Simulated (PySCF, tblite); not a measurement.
# C₇H₁₄BNO: geometry, infrared bands and NMR shifts

Wanted: the infrared bands and NMR shifts of C₇H₁₄BNO (`CCC#[N+][BH2-]OCC1CC1`), by calculation.

Computed with tblite 0.8.0 and PySCF 2.14.0, with density-fitted response routines of our own, on a single molecule in the gas phase. Atoms count from 0, in the outputs and in this text.

## (1) The starting structure

24 atoms, charge 0, multiplicity 1; geometry from: force field or distance geometry start.

Bonds of the start (Å): C0–C1 1.50, C1–C2 1.45, C2–N3 1.18, N3–B4 1.48, B4–O5 1.48, O5–C6 1.37, C6–C7 1.53, C7–C8 1.50, C8–C9 1.51, C9–C7 1.52, C0–H10 1.10, C0–H11 1.09, C0–H12 1.11, C1–H13 1.11, C1–H14 1.12, B4–H15 1.17, B4–H16 1.20, C6–H17 1.12, C6–H18 1.09, C7–H19 1.11, C8–H20 1.12, C8–H21 1.11, C9–H22 1.12, C9–H23 1.10.

## (2) Relaxing the molecule with GFN2-xTB

Job settings and geometry (Å):

```
{"job": {"kind": "relax", "xc": "GFN2-xTB", "basis": "xTB"}, "charge": 0, "multiplicity": 1}
C      5.020000     0.401900     0.219000
C      3.937100    -0.510500     0.704200
C      2.658100    -0.150300     0.131800
N      1.620800     0.157800    -0.329100
B      0.309800     0.541500    -0.899300
O     -0.703200     0.384100     0.173200
C     -1.828000    -0.125300    -0.430200
C     -2.891700    -0.303800     0.651200
C     -4.181100    -0.864600     0.134100
C     -4.129800     0.571000     0.595900
H      5.383100     0.986700     1.081300
H      5.793100    -0.175200    -0.284700
H      4.549000     1.079000    -0.525300
H      3.823500    -0.545600     1.809700
H      4.250700    -1.534100     0.370800
H      0.009900    -0.122700    -1.816900
H      0.444700     1.684800    -1.223500
H     -1.590200    -1.143200    -0.821500
H     -2.178900     0.543900    -1.215700
H     -2.566600    -0.539500     1.684400
H     -4.820900    -1.501000     0.793000
H     -4.229500    -0.976500    -0.964900
H     -4.097200     1.404400    -0.148100
H     -4.594400     0.756900     1.576900
```

The run is started by

```bash
$ OMP_NUM_THREADS=1 python probes_run.py task.json out
```

This one command runs all jobs of the session in turn.

The log of the run:

```text
step      E/eV     max force
  0    -824.12436    3.230
  1    -824.16576    9.344
  2    -824.47286    1.224
  3    -824.54832    0.832
  4    -824.61941    0.569
  5    -824.66008    0.521
  6    -824.69025    0.305
  7    -824.70588    0.216
  8    -824.71517    0.185
  9    -824.72214    0.183
 10    -824.72962    0.188
 11    -824.73672    0.174
 12    -824.74217    0.172
 13    -824.74622    0.148
 14    -824.74988    0.131
 15    -824.75325    0.129
 16    -824.75626    0.117
 17    -824.75933    0.128
 18    -824.76309    0.147
 19    -824.76774    0.158
 20    -824.77286    0.213
 21    -824.77792    0.206
 22    -824.78292    0.157
 23    -824.78787    0.159
 24    -824.79229    0.158
 25    -824.79606    0.147
 26    -824.79967    0.139
 27    -824.80333    0.127
 28    -824.80670    0.112
 29    -824.80941    0.117
 30    -824.81164    0.155
 31    -824.81391    0.139
 32    -824.81637    0.089
 33    -824.81861    0.093
 34    -824.82036    0.078
 35    -824.82190    0.086
 36    -824.82357    0.097
 37    -824.82552    0.106
 38    -824.82769    0.130
 39    -824.83000    0.126
 40    -824.83254    0.102
 41    -824.83559    0.114
 42    -824.83917    0.158
 43    -824.84209    0.161
 44    -824.84714    0.156
 45    -824.85396    0.204
 46    -824.85934    0.216
 47    -824.86629    0.164
 48    -824.87308    0.172
 49    -824.88012    0.204
 50    -824.88522    0.170
 51    -824.88764    0.267
 52    -824.89255    0.171
 53    -824.89740    0.135
 54    -824.90340    0.150
 55    -824.90796    0.197
 56    -824.91218    0.168
 57    -824.91658    0.162
 58    -824.91939    0.142
 59    -824.92221    0.165
 60    -824.92554    0.196
 61    -824.92867    0.136
 62    -824.93085    0.110
 63    -824.93256    0.086
 64    -824.93389    0.107
 65    -824.93589    0.082
 66    -824.93712    0.073
 67    -824.93823    0.060
 68    -824.93904    0.056
 69    -824.93988    0.059
 70    -824.94071    0.071
 71    -824.94159    0.074
 72    -824.94244    0.073
 73    -824.94329    0.078
 74    -824.94412    0.068
 75    -824.94488    0.095
 76    -824.94571    0.076
 77    -824.94665    0.048
 78    -824.94744    0.053
 79    -824.94844    0.094
 80    -824.94983    0.109
 81    -824.95138    0.101
 82    -824.95280    0.086
 83    -824.95396    0.075
 84    -824.95499    0.090
 85    -824.95615    0.083
 86    -824.95746    0.068
 87    -824.95867    0.078
 88    -824.95969    0.077
 89    -824.96072    0.079
 90    -824.96187    0.083
 91    -824.96262    0.124
 92    -824.96393    0.095
 93    -824.96467    0.063
 94    -824.96533    0.041
 95    -824.96565    0.039
 96    -824.96622    0.050
 97    -824.96661    0.046
 98    -824.96699    0.042
 99    -824.96732    0.038
100    -824.96771    0.041
101    -824.96820    0.051
102    -824.96882    0.058
103    -824.96953    0.067
104    -824.97030    0.113
105    -824.97092    0.329
106    -824.97207    0.099
107    -824.97340    0.147
108    -824.97516    0.147
109    -824.97567    0.096
110    -824.97681    0.078
111    -824.97794    0.072
112    -824.97976    0.106
113    -824.98140    0.106
114    -824.98273    0.085
115    -824.98390    0.080
116    -824.98533    0.083
117    -824.98676    0.082
118    -824.98779    0.081
119    -824.98842    0.067
120    -824.98907    0.049
121    -824.98948    0.036
122    -824.98992    0.049
123    -824.99035    0.046
124    -824.99079    0.044
125    -824.99121    0.047
126    -824.99171    0.049
127    -824.99224    0.058
128    -824.99279    0.074
129    -824.99334    0.050
130    -824.99382    0.062
131    -824.99427    0.059
132    -824.99479    0.063
133    -824.99548    0.079
134    -824.99630    0.061
135    -824.99715    0.052
136    -824.99791    0.056
137    -824.99853    0.055
138    -824.99914    0.057
139    -824.99970    0.059
140    -825.00013    0.053
141    -825.00042    0.039
142    -825.00070    0.035
143    -825.00102    0.051
144    -825.00137    0.044
145    -825.00165    0.071
146    -825.00191    0.040
147    -825.00219    0.035
148    -825.00253    0.060
149    -825.00299    0.091
150    -825.00358    0.112
151    -825.00427    0.086
152    -825.00505    0.068
153    -825.00591    0.075
154    -825.00688    0.093
155    -825.00796    0.110
156    -825.00927    0.110
157    -825.01071    0.085
158    -825.01249    0.094
159    -825.01331    0.130
160    -825.01408    0.072
161    -825.01464    0.053
162    -825.01526    0.063
163    -825.01566    0.081
164    -825.01623    0.049
165    -825.01656    0.048
166    -825.01683    0.042
167    -825.01705    0.036
168    -825.01725    0.044
169    -825.01751    0.048
170    -825.01784    0.053
171    -825.01814    0.073
172    -825.01833    0.048
173    -825.01848    0.023
174    -825.01863    0.023
175    -825.01879    0.034
176    -825.01895    0.034
177    -825.01911    0.024
178    -825.01925    0.029
179    -825.01937    0.023
180    -825.01945    0.016
181    -825.01951    0.014
182    -825.01955    0.014
183    -825.01960    0.013
184    -825.01966    0.014
185    -825.01972    0.021
186    -825.01981    0.033
187    -825.01993    0.041
188    -825.02008    0.033
189    -825.02027    0.034
190    -825.02049    0.052
191    -825.02079    0.081
192    -825.02120    0.096
193    -825.02177    0.088
194    -825.02256    0.063
195    -825.02361    0.081
196    -825.02488    0.092
197    -825.02604    0.073
198    -825.02705    0.072
199    -825.02765    0.096
200    -825.02847    0.100
201    -825.02926    0.055
202    -825.03021    0.070
203    -825.03087    0.063
204    -825.03148    0.056
205    -825.03196    0.097
206    -825.03244    0.039
207    -825.03290    0.054
208    -825.03359    0.058
209    -825.03412    0.062
210    -825.03460    0.113
211    -825.03510    0.052
212    -825.03556    0.119
213    -825.03622    0.062
214    -825.03641    0.101
215    -825.03666    0.075
216    -825.03692    0.082
217    -825.03719    0.048
218    -825.03740    0.050
219    -825.03778    0.042
220    -825.03797    0.028
221    -825.03800    0.036
222    -825.03808    0.036
223    -825.03816    0.017
224    -825.03817    0.030
225    -825.03822    0.013
226    -825.03825    0.016
227    -825.03828    0.013
228    -825.03830    0.009
```

Hardware: 1 thread of Arm Neoverse V2, shared host.

Along the way: (not every step is listed)

| step | energy from step 0 (eV) | largest force (eV/Å) |
| --- | --- | --- |
| 0 | 0.0000 | 3.2302 |
| 1 | -0.0414 | 9.3443 |
| 2 | -0.3485 | 1.2243 |
| 3 | -0.4240 | 0.8321 |
| 4 | -0.4950 | 0.5693 |
| 5 | -0.5357 | 0.5209 |
| 6 | -0.5659 | 0.3047 |
| 7 | -0.5815 | 0.2156 |
| 8 | -0.5908 | 0.1853 |
| 29 | -0.6850 | 0.1172 |
| 50 | -0.7609 | 0.1698 |
| 71 | -0.8172 | 0.0743 |
| 92 | -0.8396 | 0.0946 |
| 113 | -0.8570 | 0.1059 |
| 134 | -0.8719 | 0.0614 |
| 155 | -0.8836 | 0.1099 |
| 176 | -0.8946 | 0.0341 |
| 197 | -0.9017 | 0.0728 |
| 218 | -0.9130 | 0.0505 |
| 223 | -0.9138 | 0.0171 |
| 224 | -0.9138 | 0.0298 |
| 225 | -0.9139 | 0.0132 |
| 226 | -0.9139 | 0.0156 |
| 227 | -0.9139 | 0.0129 |
| 228 | -0.9139 | 0.0089 |

Close pairs (by a distance rule), those that changed most:

| bond | before (Å) | after (Å) | change (Å) |
| --- | --- | --- | --- |
| N3–B4 | 1.480 | 1.575 | +0.095 |
| B4–O5 | 1.484 | 1.433 | -0.051 |
| C9–H22 | 1.118 | 1.079 | -0.039 |
| C8–H20 | 1.117 | 1.080 | -0.038 |
| C0–C1 | 1.497 | 1.532 | +0.035 |
| C2–N3 | 1.176 | 1.149 | -0.027 |
| C1–H14 | 1.121 | 1.094 | -0.027 |
| B4–H15 | 1.172 | 1.198 | +0.026 |

The end geometry stands in the next job.

## (3) Harmonic vibrations with GFN2-xTB

Job settings and geometry (Å):

```
{"job": {"kind": "ir", "xc": "GFN2-xTB", "basis": "xTB"}, "charge": 0, "multiplicity": 1}
C      4.401252    -0.161126     0.547353
C      3.048128    -0.807626     0.233069
C      2.162880     0.133005    -0.392044
N      1.508929     0.928486    -0.901596
B      0.156970     1.684468    -1.188617
O     -0.709833     1.262912    -0.128196
C     -1.270118    -0.011352    -0.179403
C     -2.434586    -0.098784     0.782584
C     -3.431697    -1.208825     0.650203
C     -3.823968     0.196299     0.307742
H      4.272679     0.685130     1.217502
H      5.053119    -0.888344     1.024480
H      4.877254     0.189212    -0.365093
H      2.573970    -1.159641     1.153939
H      3.179559    -1.663342    -0.436182
H     -0.120897     1.305825    -2.290488
H      0.426100     2.831458    -1.080813
H     -0.510845    -0.773005     0.101080
H     -1.609412    -0.254036    -1.199533
H     -2.174017     0.227909     1.781632
H     -3.832168    -1.652645     1.549345
H     -3.301553    -1.912987    -0.158144
H     -3.958241     0.446330    -0.733337
H     -4.495240     0.720440     0.970755
```

The log of the run:

```text
mode    cm-1     km/mol
  1     -11.0      1.82
  2      17.0      1.96
  3      31.7      0.81
  4      61.1      0.99
  5      90.2      1.92
  6     114.1      2.57
  7     162.7      1.42
  8     196.5      0.96
  9     234.8      6.76
 10     299.6      7.23
 11     350.9      0.24
 12     379.1      2.72
 13     386.2     12.44
 14     424.8     12.86
 15     493.7     16.24
 16     524.7     18.50
 17     794.6      0.89
 18     800.8     16.50
 19     819.9     13.64
 20     847.4     12.06
 21     868.2     51.10
 22     894.6     21.76
 23     912.0     18.20
 24     925.3      9.37
 25     972.0     41.48
 26    1005.9     17.67
 27    1025.8    172.04
 28    1047.3      5.43
 29    1055.6      7.56
 30    1067.0      4.07
 31    1068.9     65.90
 32    1075.8     25.60
 33    1080.4      0.83
 34    1101.8      1.35
 35    1111.2     93.66
 36    1154.7      0.34
 37    1162.5      7.27
 38    1173.4     58.70
 39    1204.0      0.05
 40    1238.3      5.09
 41    1247.5      4.07
 42    1291.9      7.15
 43    1339.7     26.51
 44    1397.6      1.72
 45    1406.7      6.07
 46    1417.2      5.33
 47    1440.8      0.15
 48    1486.6      6.52
 49    1491.8      3.27
 50    1491.9      5.21
 51    1497.4      1.72
 52    2351.5     70.55
 53    2376.3    171.33
 54    2522.4    177.58
 55    2713.9    111.61
 56    2838.2     74.23
 57    2950.7      4.61
 58    2962.7      4.54
 59    3051.1     21.43
 60    3051.4     22.51
 61    3052.1     21.70
 62    3055.0     12.61
 63    3084.1     33.15
 64    3086.0      6.84
 65    3091.4     31.59
 66    3108.7     74.17
```

The strongest bands and the atoms that carry them (share of the mass-weighted mode):

| cm⁻¹ | km/mol | atoms |
| --- | --- | --- |
| 1026 | 172.0 | H15 43 %, H16 20 % |
| 1111 | 93.7 | O5 43 %, C6 39 % |
| 2352 | 70.5 | C2 51 %, N3 32 %, H15 14 % |
| 2376 | 171.3 | H15 79 % |
| 2522 | 177.6 | H16 93 % |
| 2714 | 111.6 | H17 90 % |
| 2838 | 74.2 | H18 91 % |
| 3109 | 74.2 | H22 42 %, H23 22 %, H20 12 %, H21 12 % |

## (4) Nuclear shieldings: PBE0/pcSseg-1

Settings changed since step 3:

```diff
@@ -1,2 +1,2 @@
-{"job": {"kind": "ir", "xc": "GFN2-xTB", "basis": "xTB"}, "charge": 0, "multiplicity": 1}
+{"job": {"kind": "nmr", "xc": "PBE0", "basis": "pcSseg-1"}, "charge": 0, "multiplicity": 1}
 C      4.401252    -0.161126     0.547353
```

Method: GIAO PBE0/pcSseg-1 NMR shielding, non-relativistic, gas phase.

The log of the run:

```text
coarse grid: 19520 points
cycle   1  E = -429.1826576097  dE =  1.401e+00  |g| = 7.920e-01  |ddm| = 4.201e+00
cycle   2  E = -428.6007638712  dE =  5.819e-01  |g| = 1.798e+00  |ddm| = 2.730e+00
cycle   3  E = -429.3214190577  dE = -7.207e-01  |g| = 1.983e-01  |ddm| = 2.187e+00
cycle   4  E = -429.3295172068  dE = -8.098e-03  |g| = 9.014e-02  |ddm| = 2.350e-01
cycle   5  E = -429.3313901767  dE = -1.873e-03  |g| = 1.712e-02  |ddm| = 8.112e-02
cycle   6  E = -429.3314518640  dE = -6.169e-05  |g| = 8.409e-03  |ddm| = 2.057e-02
cycle   7  E = -429.3314644556  dE = -1.259e-05  |g| = 3.682e-03  |ddm| = 6.470e-03
cycle   8  E = -429.3314671692  dE = -2.714e-06  |g| = 7.612e-04  |ddm| = 3.132e-03
final grid: 187072 points
cycle   9  E = -429.3991041398  dE = -6.042e-05  |g| = 1.105e-02  |ddm| = 3.888e-02
cycle  10  E = -429.3990878084  dE =  1.633e-05  |g| = 1.445e-02  |ddm| = 1.872e-02
cycle  11  E = -429.3991312335  dE = -4.343e-05  |g| = 2.674e-03  |ddm| = 1.151e-02
cycle  12  E = -429.3991326763  dE = -1.443e-06  |g| = 6.475e-04  |ddm| = 2.419e-03
cycle  13  E = -429.3991327522  dE = -7.588e-08  |g| = 2.562e-04  |ddm| = 5.360e-04
cycle  14  E = -429.3991327644  dE = -1.224e-08  |g| = 6.563e-05  |ddm| = 2.045e-04
cycle  15  E = -429.3991327654  dE = -9.553e-10  |g| = 1.164e-05  |ddm| = 6.282e-05
converged SCF energy = -429.3991327654

GIAO shielding tensors (ppm)
atom      isotropic    diamagn.    paramagn.     s11        s22        s33       span
  0 C      173.828     242.245     -68.416    163.893    169.688    187.904     24.011
  1 C      174.061     250.621     -76.559    162.494    173.871    185.819     23.325
  2 C       55.654     274.389    -218.734    -42.691    -29.084    238.738    281.429
  3 N       25.395     339.455    -314.060   -143.050   -102.347    321.580    464.630
  4 B      110.745     191.208     -80.463     98.202    105.085    128.947     30.745
  5 O      262.100     399.635    -137.535    187.787    277.361    321.151    133.364
  6 C      108.557     246.310    -137.753     73.171    105.661    146.840     73.669
  7 C      170.039     240.347     -70.308    137.271    157.534    215.313     78.041
  8 C      185.472     256.349     -70.877    160.588    178.748    217.079     56.491
  9 C      178.871     257.520     -78.649    146.796    174.791    215.027     68.232
 10 H       30.118      27.226       2.893     25.697     28.721     35.937     10.240
 11 H       30.324      24.081       6.243     25.685     27.316     37.972     12.287
 12 H       30.211      25.186       5.025     25.875     28.411     36.348     10.472
 13 H       28.771      33.776      -5.005     23.056     28.677     34.580     11.524
 14 H       29.000      30.483      -1.482     23.828     28.064     35.109     11.281
 15 H       28.874      32.538      -3.664     24.879     29.743     31.999      7.120
 16 H       28.737      31.283      -2.546     24.749     28.979     32.482      7.733
 17 H       27.466      37.657     -10.191     21.448     29.270     31.680     10.231
 18 H       29.306      34.301      -4.994     25.024     31.138     31.757      6.733
 19 H       30.689      32.176      -1.486     24.116     28.980     38.972     14.856
 20 H       31.435      30.640       0.795     25.689     26.908     41.709     16.021
 21 H       31.823      32.683      -0.860     25.937     29.107     40.425     14.489
 22 H       31.463      32.115      -0.652     26.084     28.549     39.757     13.672
 23 H       31.160      30.514       0.646     25.506     26.603     41.371     15.865
```

Run time: 50 s. Hardware: 1 thread of Arm Neoverse V2, shared host; peak memory 1.2 GiB.

The references, computed at this level on geometries of the same kind, shield at (ppm): 1H TMS 31.72, 13C TMS 186.9, 15N NH3 267.7, 17O H2O 336.1, 11B BF3·OEt2 100.1. Their shielding less the atom's gives the shift. The references are single molecules in the gas phase, so shifts against H2O, NH3, PH3, H3PO4 or CFCl3 are not on the usual liquid scales and can be off by tens of ppm. Atoms listed in one row are averaged.

| atoms | environment | σ (ppm) | δ (ppm) | δ scaled to CDCl3 |
| --- | --- | --- | --- | --- |
| C2 | nitrilium-type carbon | 55.7 | 131.3 | 126.2 |
| C6 | sp3 CH2 bonded to O | 108.6 | 78.4 | 74.6 |
| C7 | three-membered-ring carbon | 170.0 | 16.9 | 14.6 |
| C0 | methyl carbon | 173.8 | 13.1 | 10.9 |
| C1 | sp3 CH2 α to a nitrile | 174.1 | 12.9 | 10.6 |
| C8, C9 | three-membered-ring carbon | 182.2 | 4.8 | 2.7 |
| H17, H18 | hydrogen on an sp3 CH2 bonded to O | 28.39 | 3.33 | 3.25 |
| H15, H16 | hydrogen on a boron bonded to N, O | 28.81 | 2.91 | – |
| H13, H14 | hydrogen on an sp3 CH2 α to a nitrile | 28.89 | 2.83 | 2.77 |
| H10, H11, H12 | hydrogen on a methyl carbon | 30.22 | 1.50 | 1.52 |
| H19 | hydrogen on a three-membered-ring carbon | 30.69 | 1.03 | 1.07 |
| H20, H23 | hydrogen on a three-membered-ring carbon | 31.30 | 0.42 | 0.50 |
| H21, H22 | hydrogen on a three-membered-ring carbon | 31.64 | 0.07 | 0.17 |
| N3 | donor nitrogen of a Lewis adduct | 25.4 | 242.3 | – |
| B4 | boron bonded to N, O, 2 H | 110.7 | -10.7 | – |
| O5 | oxygen bonded to C, B | 262.1 | 74.0 | – |

The scaled column applies a straight-line fit of computed shieldings to shifts measured in CDCl3 (root-mean-square error 0.16 ppm for H, 1.9 ppm for C).

Charges from the same density, by scheme (e):

| atoms | Mulliken | IAO | Hirshfeld | ESP fit |
| --- | --- | --- | --- | --- |
| C0 | -0.28 | -0.41 | -0.10 | -0.28 |
| C1 | -0.22 | -0.29 | -0.02 | 0.03 |
| C2 | 0.26 | 0.24 | 0.18 | 0.32 |
| N3 | -0.33 | -0.01 | -0.01 | -0.20 |
| B4 | 0.32 | -0.04 | 0.02 | 0.24 |
| O5 | -0.55 | -0.45 | -0.21 | -0.47 |
| C6 | 0.17 | -0.03 | 0.00 | 0.25 |
| C7 | -0.31 | -0.13 | -0.05 | -0.10 |
| C8, C9 | -0.20 | -0.30 | -0.09 | -0.34 |

Mayer bond orders: C0–C1 1.04, C1–C2 1.03, C2–N3 2.65, N3–B4 0.56, B4–O5 0.94, O5–C6 0.95, C6–C7 1.02, C7–C8 0.94, C8–C9 0.98, C9–C7 0.96.

Ring of atoms C7, C8, C9: NICS(0) -43.4, NICS(1) -8.6, NICS(1)zz -22.6 ppm (means of both faces).

In rings of three or four atoms NICS is ruled by the nearby σ bonds, so it says little on aromaticity.

## (5) Results

| quantity | value |
| --- | --- |
| strongest single infrared mode (GFN2-xTB) | 2522 cm⁻¹, 178 km/mol |
| zero-point energy (GFN2-xTB) | 124.3 kcal/mol |
| 13C shifts against TMS (PBE0/pcSseg-1, means over atoms taken as alike) | 131.3, 78.4, 16.9, 13.1, 12.9, 4.8 ppm |
| 1H shifts against TMS (PBE0/pcSseg-1, means over atoms taken as alike) | 3.33, 2.91, 2.83, 1.50, 1.03, 0.42, 0.07 ppm |
| 15N shifts against NH3 (PBE0/pcSseg-1) | 242.3 ppm |
| 11B shifts against BF3·OEt2 (PBE0/pcSseg-1) | -10.7 ppm |
| 17O shifts against H2O (PBE0/pcSseg-1) | 74.0 ppm |

**Reading.** Over 228 steps the energy fell by 0.914 eV; of the close pairs, N3–B4 changed most, 1.480 to 1.575 Å. The lowest mode is slightly imaginary (11i cm⁻¹), a soft motion within the noise of the Hessian, so the minimum is not strictly shown. The strongest single mode, at 2522 cm⁻¹, moves mainly H16. Unscaled tight-binding wavenumbers are off by several per cent, some by more. Its intensities can rank the bands wrongly. The most deshielded hydrogen is H17, H18 (mean) (hydrogen on an sp3 CH2 bonded to O), at 3.33 ppm: its carbon carries O, which withdraws density. At PBE0/pcSseg-1: Shielding is most anisotropic at N3 (span 465 ppm, paramagnetic term -314 ppm).
